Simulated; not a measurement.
# CaSiBHO5 (Datolite): the cost of one run

Method: DFT, PBE, plane-wave PAW, default files, scalar-relativistic, as far as a step names no other.

1 further run of the same task is left out (set aside as unsound or not needed).

## 1. The structure to begin with

Symmetry: P2_1/c, No. 14, monoclinic system. The conventional cell has a = 4.839 Å, b = 7.620 Å, c = 9.646 Å, α = 90.00°, β = 90.14°, γ = 90.00°. Ca (site symmetry 1) has 8 O at 2.28 to 2.67 Å as nearest neighbours. Around Si (site symmetry 1) lie 4 O at 1.58 to 1.66 Å. B (site symmetry 1) is surrounded by 4 O at 1.47 to 1.50 Å. Around H (site symmetry 1) lie 1 O at 0.91 Å. O (site symmetry 1) has 1 Si at 1.58 Å and 2 Ca at 2.28 Å as nearest neighbours. O (site symmetry 1) has 1 B at 1.48 Å and 1 Si at 1.65 Å as nearest neighbours. O (site symmetry 1) has 1 B at 1.48 Å and 1 Si at 1.66 Å as nearest neighbours. O (site symmetry 1) has 1 B at 1.47 Å and 1 Si at 1.66 Å as nearest neighbours. Only part of the 9 independent sites is listed.

Structure file:

```
Ca Si B H O
1.0
     4.83900    0.00000    0.00000
     0.00000    7.62000    0.00000
    -0.02357    0.00000    9.64597
Ca Si B H O
4 4 4 4 20
Direct
  0.00839 0.89387 0.66390
  0.99161 0.39387 0.83610
  0.99161 0.10613 0.33610
  0.00839 0.60613 0.16390
  0.53109 0.73383 0.91562
  0.46891 0.23383 0.58438
  0.46891 0.26617 0.08438
  0.53109 0.76617 0.41562
  0.43214 0.58943 0.65923
  0.56786 0.08943 0.84077
  0.56786 0.41057 0.34077
  0.43214 0.91057 0.15923
  0.17100 0.44800 0.41600
  0.82900 0.94800 0.08400
  0.82900 0.55200 0.58400
  0.17100 0.05200 0.91600
  0.75952 0.59891 0.96261
  0.24048 0.09891 0.53739
  0.24048 0.40109 0.03739
  0.75952 0.90109 0.46261
  0.32983 0.69885 0.54270
  0.67017 0.19885 0.95730
  0.67017 0.30115 0.45730
  0.32983 0.80115 0.04270
  0.32486 0.66526 0.78953
  0.67514 0.16526 0.71047
  0.67514 0.33474 0.21047
  0.32486 0.83474 0.28953
  0.68501 0.91213 0.85402
  0.31499 0.41213 0.64598
  0.31499 0.08787 0.14598
  0.68501 0.58787 0.35402
  0.74149 0.58656 0.66320
  0.25851 0.08656 0.83680
  0.25851 0.41344 0.33680
  0.74149 0.91344 0.16320
```

## 2. Single point at the given positions

The input, input.yaml:

```yaml
crystal:
  lattice:
    - [4.839, 0.0, 0.0]
    - [0.0, 7.62, 0.0]
    - [-0.0235696009, 0.0, 9.6459712043]
  atoms:
    - { symbol: Ca, position: [0.00839, 0.89387, 0.6639] }
    - { symbol: Ca, position: [0.99161, 0.39387, 0.8361] }
    - { symbol: Ca, position: [0.99161, 0.10613, 0.3361] }
    - { symbol: Ca, position: [0.00839, 0.60613, 0.1639] }
    - { symbol: Si, position: [0.53109, 0.73383, 0.91562] }
    - { symbol: Si, position: [0.46891, 0.23383, 0.58438] }
    - { symbol: Si, position: [0.46891, 0.26617, 0.08438] }
    - { symbol: Si, position: [0.53109, 0.76617, 0.41562] }
    - { symbol: B, position: [0.43214, 0.58943, 0.65923] }
    - { symbol: B, position: [0.56786, 0.08943, 0.84077] }
    - { symbol: B, position: [0.56786, 0.41057, 0.34077] }
    - { symbol: B, position: [0.43214, 0.91057, 0.15923] }
    - { symbol: H, position: [0.171, 0.448, 0.416] }
    - { symbol: H, position: [0.829, 0.948, 0.084] }
    - { symbol: H, position: [0.829, 0.552, 0.584] }
    - { symbol: H, position: [0.171, 0.052, 0.916] }
    - { symbol: O, position: [0.75952, 0.59891, 0.96261] }
    - { symbol: O, position: [0.24048, 0.09891, 0.53739] }
    - { symbol: O, position: [0.24048, 0.40109, 0.03739] }
    - { symbol: O, position: [0.75952, 0.90109, 0.46261] }
    - { symbol: O, position: [0.32983, 0.69885, 0.5427] }
    - { symbol: O, position: [0.67017, 0.19885, 0.9573] }
    - { symbol: O, position: [0.67017, 0.30115, 0.4573] }
    - { symbol: O, position: [0.32983, 0.80115, 0.0427] }
    - { symbol: O, position: [0.32486, 0.66526, 0.78953] }
    - { symbol: O, position: [0.67514, 0.16526, 0.71047] }
    - { symbol: O, position: [0.67514, 0.33474, 0.21047] }
    - { symbol: O, position: [0.32486, 0.83474, 0.28953] }
    - { symbol: O, position: [0.68501, 0.91213, 0.85402] }
    - { symbol: O, position: [0.31499, 0.41213, 0.64598] }
    - { symbol: O, position: [0.31499, 0.08787, 0.14598] }
    - { symbol: O, position: [0.68501, 0.58787, 0.35402] }
    - { symbol: O, position: [0.74149, 0.58656, 0.6632] }
    - { symbol: O, position: [0.25851, 0.08656, 0.8368] }
    - { symbol: O, position: [0.25851, 0.41344, 0.3368] }
    - { symbol: O, position: [0.74149, 0.91344, 0.1632] }
kpoints:
  mp_grid: { grid: [5, 3, 3] }
scf:
  occupations: { method: fermi_dirac, width: 0.02 }
hamiltonian:
  xc: pbe
  pseudopotentials: { kind: paw }
output:
  forces: true
  stress: true
  populations: true
  efg:
    quadrupole_moments_barn: { Ca: -0.0408, B: 0.04059, H: 0.00285783, O: -0.02558 }
    contact_densities: true
```

Started as:

```bash
$ dft run input.yaml --threads 1 --pin off --max-ram 3072MiB --backend cpu --events-out ev --progress --plain --runs-dir out
```

**Question.** How long does this run take on 1 thread of Intel Xeon Platinum 8488C (Sapphire Rapids), shared host, and how much memory does it need?

About 77 s, with a peak of 1.1 GiB.
